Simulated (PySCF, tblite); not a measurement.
**C₆H₉BF₂Se: geometry, infrared bands and NMR shifts**

Aim: predict the infrared bands and NMR shifts of C₆H₉BF₂Se (`C=C[Se]C/C(C)=C/B(F)F`).

The runs use tblite 0.8.0 and PySCF 2.14.0, with density-fitted response routines of our own; the level of theory stands in each step. All values are computed, except where a source is named. Atoms are numbered from 0 throughout.

**1. Starting geometry**

19 atoms, charge 0, multiplicity 1; geometry from: force field or distance geometry start.

Bonds of the start (Å): C0–C1 1.33, C1–Se2 1.93, Se2–C3 1.96, C3–C4 1.49, C4–C5 1.50, C4–C6 1.34, C6–B7 1.55, B7–F8 1.44, B7–F9 1.46, C0–H10 1.09, C0–H11 1.07, C1–H12 1.10, C3–H13 1.10, C3–H14 1.10, C5–H15 1.11, C5–H16 1.08, C5–H17 1.10, C6–H18 1.10.

**2. Relaxing the molecule with GFN2-xTB**

What the job is given:

```
{"job": {"kind": "relax", "xc": "GFN2-xTB", "basis": "xTB"}, "charge": 0, "multiplicity": 1}
C      4.023500    -0.056100    -0.442900
C      3.129200    -0.667000     0.329000
Se     1.604800     0.291000     1.029100
C      0.393600     0.409900    -0.509200
C     -1.016600     0.107500    -0.134700
C     -1.420200    -1.213100     0.443900
C     -1.908000     1.073600    -0.369700
B     -3.414200     0.894100    -0.029600
F     -4.226900     2.077500     0.120000
F     -4.146900    -0.329100    -0.320500
H      3.849700     0.990200    -0.683300
H      4.880800    -0.552000    -0.845300
H      3.215600    -1.715600     0.637900
H      0.720500    -0.286600    -1.298400
H      0.513500     1.436700    -0.895800
H     -0.662100    -1.558900     1.169900
H     -1.597100    -1.871200    -0.399800
H     -2.359700    -1.057500     1.000500
H     -1.589500     2.035800    -0.793500
```

Started as:

```sh
OMP_NUM_THREADS=1 python probes_run.py task.json out
```

The driver reads the jobs from task.json and runs them one after another.

What it wrote:

```text
step      E/eV     max force
  0    -851.90469    3.414
  1    -852.34732    2.275
  2    -852.48446    3.000
  3    -852.59619    0.700
  4    -852.62187    0.417
  5    -852.64901    0.399
  6    -852.65892    0.398
  7    -852.67525    0.305
  8    -852.68725    0.347
  9    -852.69584    0.228
 10    -852.70434    0.230
 11    -852.71204    0.196
 12    -852.71835    0.239
 13    -852.72308    0.204
 14    -852.72704    0.158
 15    -852.73059    0.175
 16    -852.73383    0.151
 17    -852.73676    0.161
 18    -852.73963    0.167
 19    -852.74302    0.183
 20    -852.74721    0.198
 21    -852.75176    0.183
 22    -852.75571    0.170
 23    -852.75885    0.117
 24    -852.76204    0.139
 25    -852.76585    0.170
 26    -852.76949    0.157
 27    -852.77229    0.127
 28    -852.77450    0.110
 29    -852.77666    0.116
 30    -852.77911    0.154
 31    -852.78177    0.201
 32    -852.78426    0.199
 33    -852.78625    0.144
 34    -852.78764    0.067
 35    -852.78858    0.067
 36    -852.78934    0.088
 37    -852.79026    0.119
 38    -852.79136    0.093
 39    -852.79240    0.049
 40    -852.79273    0.043
 41    -852.79322    0.054
 42    -852.79374    0.055
 43    -852.79438    0.055
 44    -852.79487    0.048
 45    -852.79527    0.049
 46    -852.79574    0.050
 47    -852.79642    0.067
 48    -852.79725    0.067
 49    -852.79811    0.064
 50    -852.79893    0.061
 51    -852.79980    0.072
 52    -852.80089    0.091
 53    -852.80177    0.105
 54    -852.80305    0.120
 55    -852.80411    0.078
 56    -852.80637    0.086
 57    -852.80697    0.061
 58    -852.80792    0.064
 59    -852.80847    0.058
 60    -852.80922    0.077
 61    -852.80987    0.075
 62    -852.81033    0.053
 63    -852.81084    0.068
 64    -852.81169    0.092
 65    -852.81333    0.108
 66    -852.81511    0.138
 67    -852.81694    0.144
 68    -852.81848    0.125
 69    -852.81981    0.122
 70    -852.82165    0.110
 71    -852.82378    0.132
 72    -852.82571    0.100
 73    -852.82756    0.108
 74    -852.82947    0.117
 75    -852.83086    0.128
 76    -852.83287    0.079
 77    -852.83473    0.113
 78    -852.83734    0.136
 79    -852.84189    0.189
 80    -852.84870    0.320
 81    -852.85835    0.442
 82    -852.84489    0.746
 83    -852.87227    0.190
 84    -852.87754    0.168
 85    -852.88793    0.365
 86    -852.89426    0.196
 87    -852.90065    0.182
 88    -852.91332    0.260
 89    -852.91879    0.221
 90    -852.92527    0.193
 91    -852.93000    0.231
 92    -852.93380    0.178
 93    -852.93653    0.182
 94    -852.93967    0.141
 95    -852.94317    0.158
 96    -852.94561    0.130
 97    -852.94783    0.101
 98    -852.94927    0.076
 99    -852.95058    0.101
100    -852.95201    0.103
101    -852.95432    0.133
102    -852.95659    0.113
103    -852.95928    0.117
104    -852.96138    0.089
105    -852.96302    0.088
106    -852.96449    0.085
107    -852.96595    0.073
108    -852.96659    0.113
109    -852.96709    0.047
110    -852.96726    0.026
111    -852.96741    0.021
112    -852.96751    0.027
113    -852.96758    0.022
114    -852.96763    0.019
115    -852.96769    0.014
116    -852.96775    0.019
117    -852.96781    0.020
118    -852.96787    0.019
119    -852.96792    0.017
120    -852.96797    0.014
121    -852.96802    0.014
122    -852.96806    0.012
123    -852.96811    0.014
124    -852.96817    0.019
125    -852.96825    0.028
126    -852.96837    0.035
127    -852.96857    0.035
128    -852.96883    0.027
129    -852.96911    0.031
130    -852.96935    0.035
131    -852.96955    0.032
132    -852.96974    0.030
133    -852.96995    0.037
134    -852.97017    0.041
135    -852.97037    0.040
136    -852.97054    0.037
137    -852.97067    0.032
138    -852.97080    0.026
139    -852.97096    0.036
140    -852.97113    0.034
141    -852.97130    0.029
142    -852.97141    0.022
143    -852.97152    0.023
144    -852.97161    0.025
145    -852.97172    0.024
146    -852.97182    0.020
147    -852.97192    0.030
148    -852.97204    0.036
149    -852.97220    0.040
150    -852.97244    0.045
151    -852.97274    0.048
152    -852.97304    0.035
153    -852.97326    0.035
154    -852.97340    0.022
155    -852.97347    0.013
156    -852.97351    0.013
157    -852.97352    0.010
158    -852.97353    0.009
```

Along the way: (not every step is listed)

| step | energy from step 0 (eV) | largest force (eV/Å) |
| --- | --- | --- |
| 0 | 0.0000 | 3.4143 |
| 1 | -0.4426 | 2.2753 |
| 2 | -0.5798 | 3.0004 |
| 3 | -0.6915 | 0.7005 |
| 4 | -0.7172 | 0.4169 |
| 5 | -0.7443 | 0.3987 |
| 6 | -0.7542 | 0.3977 |
| 7 | -0.7706 | 0.3052 |
| 8 | -0.7826 | 0.3467 |
| 22 | -0.8510 | 0.1696 |
| 36 | -0.8847 | 0.0879 |
| 50 | -0.8942 | 0.0606 |
| 64 | -0.9070 | 0.0920 |
| 78 | -0.9327 | 0.1364 |
| 92 | -1.0291 | 0.1779 |
| 106 | -1.0598 | 0.0853 |
| 120 | -1.0633 | 0.0145 |
| 134 | -1.0655 | 0.0414 |
| 148 | -1.0674 | 0.0359 |
| 153 | -1.0686 | 0.0354 |
| 154 | -1.0687 | 0.0221 |
| 155 | -1.0688 | 0.0132 |
| 156 | -1.0688 | 0.0127 |
| 157 | -1.0688 | 0.0104 |
| 158 | -1.0688 | 0.0088 |

Distances of close pairs at the start and the end, largest changes first:

| bond | before (Å) | after (Å) | change (Å) |
| --- | --- | --- | --- |
| B7–F9 | 1.455 | 1.324 | -0.131 |
| B7–F8 | 1.443 | 1.324 | -0.119 |
| C1–Se2 | 1.932 | 1.894 | -0.038 |
| Se2–C3 | 1.962 | 1.994 | +0.032 |
| C5–H17 | 1.103 | 1.083 | -0.020 |
| C6–B7 | 1.555 | 1.538 | -0.016 |
| C1–H12 | 1.097 | 1.082 | -0.015 |
| C6–H18 | 1.099 | 1.084 | -0.014 |

The next job starts from the end point, and lists it.

**3. Vibrational analysis with GFN2-xTB**

What the job is given:

```
{"job": {"kind": "ir", "xc": "GFN2-xTB", "basis": "xTB"}, "charge": 0, "multiplicity": 1}
C      3.633175    -0.017075    -0.594820
C      3.209841    -0.149879     0.651009
Se     1.421250    -0.206432     1.271670
C      0.446114     0.020715    -0.452371
C     -1.020274    -0.034935    -0.209735
C     -1.561967    -1.410958    -0.016361
C     -1.753015     1.092076    -0.159542
B     -3.263771     1.251425     0.083754
F     -3.821655     2.452030     0.104550
F     -4.135286     0.273157     0.277910
H      2.968857     0.079078    -1.435690
H      4.686460     0.001273    -0.817788
H      3.899373    -0.242106     1.479392
H      0.779845    -0.800523    -1.089399
H      0.763568     0.981886    -0.857718
H     -0.962575    -1.930433     0.733370
H     -1.480725    -1.972564    -0.947208
H     -2.598479    -1.402071     0.297888
H     -1.220541     2.024585    -0.311210
```

What it wrote:

```text
mode    cm-1     km/mol
  1      23.5      0.22
  2      36.0      1.06
  3      43.8      0.43
  4      86.5      0.19
  5     114.2      0.53
  6     122.8      0.72
  7     130.3      0.59
  8     160.5      1.93
  9     181.7      0.19
 10     310.1      0.42
 11     329.9     11.39
 12     355.2      2.71
 13     433.2     15.68
 14     444.8     15.65
 15     523.3      1.26
 16     535.4     68.11
 17     555.6     13.13
 18     564.8     14.86
 19     608.9      4.29
 20     781.2      0.70
 21     843.6      3.82
 22     849.3     16.60
 23     867.0     42.64
 24     910.1     23.58
 25     969.3     21.10
 26     985.6     14.74
 27    1008.7      9.97
 28    1030.0      3.89
 29    1095.8      2.11
 30    1145.0     11.44
 31    1163.0    129.17
 32    1223.0     32.74
 33    1250.4    337.04
 34    1274.7    453.42
 35    1347.4    219.03
 36    1385.3      4.02
 37    1398.4     25.68
 38    1426.9      9.04
 39    1460.3     10.65
 40    1463.7     23.41
 41    1634.0     90.81
 42    1647.5    271.69
 43    2952.0      5.80
 44    2971.1     10.84
 45    2987.1     18.86
 46    3006.0     14.59
 47    3043.5     13.94
 48    3045.6     26.33
 49    3103.8      7.87
 50    3105.1      3.12
 51    3129.7     30.70
```

The strongest bands and the atoms that carry them (share of the mass-weighted mode):

| cm⁻¹ | km/mol | atoms |
| --- | --- | --- |
| 535 | 68.1 | B7 64 %, C6 11 %, H18 10 % |
| 867 | 42.6 | H18 60 %, C6 18 % |
| 1163 | 129.2 | H18 25 %, C4 21 %, B7 15 % |
| 1250 | 337.0 | B7 50 %, C4 21 %, F8 14 % |
| 1275 | 453.4 | B7 66 %, F9 15 %, H18 10 % |
| 1347 | 219.0 | H18 37 %, C4 23 %, C6 13 %, B7 11 % |
| 1634 | 90.8 | C0 48 %, C1 43 % |
| 1648 | 271.7 | C4 53 %, C6 41 % |

**4. NMR shieldings: PBE0/pcSseg-1**

Settings changed since step 3:

```diff
@@ -1,2 +1,2 @@
-{"job": {"kind": "ir", "xc": "GFN2-xTB", "basis": "xTB"}, "charge": 0, "multiplicity": 1}
+{"job": {"kind": "nmr", "xc": "PBE0", "basis": "pcSseg-1"}, "charge": 0, "multiplicity": 1}
 C      3.633175    -0.017075    -0.594820
```

With the program's defaults for keys left out, this is: GIAO PBE0/pcSseg-1 NMR shielding, non-relativistic, gas phase.

What it wrote:

```text
coarse grid: 76440 points
cycle   1  E = -2859.0369885608  dE =  1.636e-01  |g| = 9.602e-01  |ddm| = 4.121e+00
cycle   2  E = -2858.9854723024  dE =  5.152e-02  |g| = 1.015e+00  |ddm| = 1.055e+00
cycle   3  E = -2859.1335997334  dE = -1.481e-01  |g| = 1.746e-01  |ddm| = 7.279e-01
cycle   4  E = -2859.1386706977  dE = -5.071e-03  |g| = 6.096e-02  |ddm| = 2.011e-01
cycle   5  E = -2859.1395984907  dE = -9.278e-04  |g| = 1.839e-02  |ddm| = 6.845e-02
cycle   6  E = -2859.1396681649  dE = -6.967e-05  |g| = 4.562e-03  |ddm| = 1.557e-02
cycle   7  E = -2859.1396729705  dE = -4.806e-06  |g| = 1.150e-03  |ddm| = 4.903e-03
final grid: 163088 points
cycle   8  E = -2859.1396884680  dE =  3.062e-07  |g| = 1.696e-03  |ddm| = 3.824e-03
cycle   9  E = -2859.1396870594  dE =  1.409e-06  |g| = 2.892e-03  |ddm| = 3.955e-03
cycle  10  E = -2859.1396891879  dE = -2.128e-06  |g| = 2.771e-04  |ddm| = 2.518e-03
cycle  11  E = -2859.1396892088  dE = -2.089e-08  |g| = 3.721e-05  |ddm| = 3.184e-04
cycle  12  E = -2859.1396892090  dE = -2.410e-10  |g| = 8.269e-06  |ddm| = 3.779e-05
converged SCF energy = -2859.1396892090

GIAO shielding tensors (ppm)
atom      isotropic    diamagn.    paramagn.     s11        s22        s33       span
  0 C       70.534     255.064    -184.530    -39.726     79.717    171.612    211.338
  1 C       40.607     256.268    -215.661    -68.740     45.789    144.771    213.511
  2 Se    1369.978    3000.954   -1630.976    920.363   1358.674   1830.897    910.535
  3 C      142.092     252.852    -110.760    121.969    135.091    169.216     47.247
  4 C        7.491     261.259    -253.769   -122.240    -14.077    158.789    281.028
  5 C      162.646     247.809     -85.163    144.829    159.473    183.636     38.807
  6 C       64.138     253.651    -189.513    -33.896     75.298    151.011    184.906
  7 B       77.110     193.545    -116.435     62.322     80.550     88.459     26.137
  8 F      247.079     464.911    -217.832     96.954    294.842    349.440    252.487
  9 F      260.982     469.634    -208.653    110.477    298.847    373.621    263.144
 10 H       26.543      33.619      -7.077     23.276     24.080     32.271      8.995
 11 H       26.037      26.220      -0.183     22.724     24.682     30.705      7.981
 12 H       24.938      28.996      -4.058     22.117     23.373     29.323      7.207
 13 H       28.237      33.990      -5.753     24.142     27.471     33.097      8.955
 14 H       28.136      34.655      -6.518     23.249     27.308     33.852     10.603
 15 H       29.312      30.467      -1.154     23.507     31.502     32.928      9.420
 16 H       29.853      29.128       0.725     25.904     28.032     35.624      9.719
 17 H       28.630      30.229      -1.599     22.885     28.352     34.653     11.769
 18 H       25.875      33.320      -7.445     22.765     23.417     31.442      8.678
```

Run time: 2.3 min. Hardware: 1 thread of Arm Neoverse N1, shared host; peak memory 1.2 GiB.

Shifts follow as δ = σ(reference) − σ, with reference shieldings (ppm) from runs at the same level and on the same kind of geometry: 1H TMS 31.72, 13C TMS 186.9, 19F CFCl3 170.9, 11B BF3·OEt2 100.1, 77Se Me2Se 1758. The references are single molecules in the gas phase, so shifts against H2O, NH3, PH3, H3PO4 or CFCl3 are not on the usual liquid scales and can be off by tens of ppm. Atoms listed in one row are averaged.

| atoms | environment | σ (ppm) | δ (ppm) |
| --- | --- | --- | --- |
| C4 | fully substituted alkene carbon | 7.5 | 179.4 |
| C1 | alkene CH | 40.6 | 146.3 |
| C6 | alkene CH | 64.1 | 122.8 |
| C0 | terminal =CH2 carbon | 70.5 | 116.4 |
| C3 | allylic sp3 CH2 bonded to Se | 142.1 | 44.8 |
| C5 | allylic methyl carbon | 162.6 | 24.3 |
| H12 | hydrogen on an alkene CH | 24.94 | 6.78 |
| H18 | hydrogen on an alkene CH | 25.87 | 5.84 |
| H11 | hydrogen on a terminal =CH2 carbon | 26.04 | 5.68 |
| H10 | hydrogen on a terminal =CH2 carbon | 26.54 | 5.17 |
| H13, H14 | hydrogen on an allylic sp3 CH2 bonded to Se | 28.19 | 3.53 |
| H15, H16, H17 | hydrogen on an allylic methyl carbon | 29.27 | 2.45 |
| Se2 | selenium bonded to 2 C | 1370 | 388 |
| B7 | boron bonded to C, 2 F | 77.1 | 23.0 |
| F8, F9 | fluorine bonded to B | 254.0 | -83.1 |

The run also stored atomic charges by several schemes (e):

| atoms | Mulliken | IAO | Hirshfeld | ESP fit |
| --- | --- | --- | --- | --- |
| C0 | -0.16 | -0.35 | -0.12 | -0.31 |
| C1 | -0.27 | -0.28 | -0.08 | -0.28 |
| Se2 | 0.01 | 0.21 | 0.08 | 0.00 |
| C3 | -0.23 | -0.37 | -0.08 | -0.64 |
| C4 | -0.35 | 0.10 | 0.04 | 0.50 |
| C5 | -0.15 | -0.44 | -0.12 | -0.35 |
| C6 | -0.25 | -0.37 | -0.15 | -0.74 |
| B7 | 0.75 | 0.70 | 0.30 | 0.87 |
| F8, F9 | -0.30 | -0.32 | -0.14 | -0.33 |

Mayer bond orders: C0–C1 1.90, C1–Se2 1.07, Se2–C3 0.99, C3–C4 1.06, C4–C5 1.07, C4–C6 1.79, C6–B7 1.02, B7–F8 1.11, B7–F9 1.08.

The fields below are evaluated on a grid from the run's orbitals.

Frontier orbitals at PBE0/pcSseg-1, with the share of their density that lies nearest to each atom:

| orbital | energy (eV) | lies on |
| --- | --- | --- |
| HOMO | -6.34 | Se2 62 %; C0 18 %; C1 6 % |
| LUMO | -1.67 | C4 29 %; B7 20 %; C6 16 % |

ELF in a plane through or near 8 of the atoms.

Ten even steps from '0' (0.00) to '9' (1.00):
```
0000000000000000000000000000
0000000000000000000000000000
0000000000000000000000000000
0000000000000002410033200000
0000000000000009970167520000
0000001310002009990178840000
0000113530027409993278740000
0003876751058803649613100000
0007997551048735729614210000
0007995351044183766458751000
0001656861056384130068851000
0000025841025448951058730000
0000025620011016469504300000
0000002200000046469910000000
0000000000000057569930000000
0000000000000033212300000000
0000000000000000000000000000
0000000000000000000000000000
0000000000000000000000000000
0000000000000000000000000000
```
The map spans 14.6 Å across and 9.4 Å up, centred on the molecule. Atoms in the plane (x, y in Å): C0 (-3.6, 0.3), C3 (-0.5, 0.1), C4 (1.0, -0.1), C5 (1.4, -1.5), C6 (1.8, 0.9), B7 (3.4, 0.9), H17 (2.5, -1.7), H18 (1.4, 1.9).

On the surface of density 0.002 e/bohr³ the electrostatic potential runs from -0.88 V near F8 to 1.22 V near B7.

**5. Outcome**

| quantity | value |
| --- | --- |
| strongest single infrared mode (GFN2-xTB) | 1275 cm⁻¹, 453 km/mol |
| zero-point energy (GFN2-xTB) | 85.9 kcal/mol |
| 13C shifts against TMS (PBE0/pcSseg-1) | 179.4, 146.3, 122.8, 116.4, 44.8, 24.3 ppm |
| 1H shifts against TMS (PBE0/pcSseg-1, means over atoms taken as alike) | 6.78, 5.84, 5.68, 5.17, 3.53, 2.45 ppm |
| 77Se shifts against Me2Se (PBE0/pcSseg-1) | 388 ppm |
| 11B shifts against BF3·OEt2 (PBE0/pcSseg-1) | 23.0 ppm |
| 19F shifts against CFCl3 (PBE0/pcSseg-1, means over atoms taken as alike) | -83.1 ppm |
| surface potential, least and greatest | -0.88 V and 1.22 V |

What this shows: Relaxing lowered the energy by 1.069 eV in 158 steps; the close pair that moved most is B7–F9, from 1.455 to 1.324 Å. All 51 modes are real, so the xTB geometry is a minimum. The strongest single mode, at 1275 cm⁻¹, moves mainly B7. Unscaled tight-binding wavenumbers are off by several per cent, some by more. Its intensities can rank the bands wrongly. At PBE0/pcSseg-1: The widest tensor belongs to Se2: span 911 ppm, with a paramagnetic part of -1631 ppm. At PBE0/pcSseg-1, counted by nearest atom on the grid, the HOMO lies on Se2 62 %; C0 18 %, the LUMO on C4 29 %; B7 20 %. Spin-orbit coupling is left out, which matters for shieldings and couplings at and beside the heavy atoms.
